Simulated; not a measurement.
# GaP: a single-point run

The task is a single-point run on GaP. The structure is shown as the input types it. The cell is built on a prototype (rocksalt) and needn't be the phase found in nature.

Program: an electronic-structure code. Level of theory: density functional or hybrid calculation with the settings of its input, plane waves. These are calculated values, not measurements.

6 further runs of the same task are left out: 1 for a known fault of the program, 5 that didn't finish.

**1. The starting structure**

The structure is cubic, space group Fm-3m (No. 225). The conventional cell has a = 5.117 Å, b = 5.117 Å, c = 5.117 Å, α = 90.00°, β = 90.00°, γ = 90.00°. Ga (site symmetry m-3m) has 6 P at 2.56 Å as nearest neighbours. P (site symmetry m-3m) is surrounded by 6 Ga at 2.56 Å.

Structure file:

```xyz
2
Lattice="0.0000 2.5585 2.5585 2.5585 0.0000 2.5585 2.5585 2.5585 0.0000" Properties=species:S:1:pos:R:3 pbc="T T T"
Ga    0.0000    0.0000    0.0000
P     2.5585    2.5585    2.5585
```

**2. The calculation**

Contents of input.yaml:

```yaml
crystal:
  lattice:
    - [0.0, 2.5585352627, 2.5585352627]
    - [2.5585352627, 0.0, 2.5585352627]
    - [2.5585352627, 2.5585352627, 0.0]
  atoms:
    - { symbol: Ga, position: [0.0, 0.0, 0.0] }
    - { symbol: P, position: [0.5, 0.5, 0.5] }
kpoints:
  mp_grid: { grid: [6, 6, 6] }
hamiltonian:
  xc: r2scan
  pseudopotentials: { kind: uspp }
scf:
  occupations: { method: fermi_dirac, width: 0.02 }
  n_extra_bands: 4
output:
  forces: true
  stress: true
  eigenvalues: true
```

Launch:

```
$ dft run input.yaml --threads 4 --pin off --max-ram 3686MiB --backend cpu --events-out ev --progress --plain --runs-dir out
```

The program printed:

```text
Error: YAML parse error: error: line 13 column 29: unknown variant `uspp`, expected one of nc, nc_fr, paw, paw_fr, all_electron
  --> <input>:13:29
   |
11 | hamiltonian:
12 |   xc: r2scan
13 |   pseudopotentials: { kind: uspp }
   |                             ^ unknown variant `uspp`, expected one of nc, nc_fr, paw, paw_fr, all_electron
14 | scf:
15 |   occupations: { method: fermi_dirac, width: 0.02 }
   |
```

Run time: 0.02 s. Hardware: 4 threads, shared host; peak memory 0.04 GiB.

**3. Diagnosis**

The run ended at the input check. Its message: «line 13 column 29: unknown variant `uspp`, expected one of nc, nc_fr, paw, paw_fr, all_electron»

The parser can't turn the typed value into what the key holds.


**4. Summary of results**

| quantity | value |
| --- | --- |
| ending | refused |
| cause | value of the wrong kind |

What this shows: Nothing from this run should be quoted.
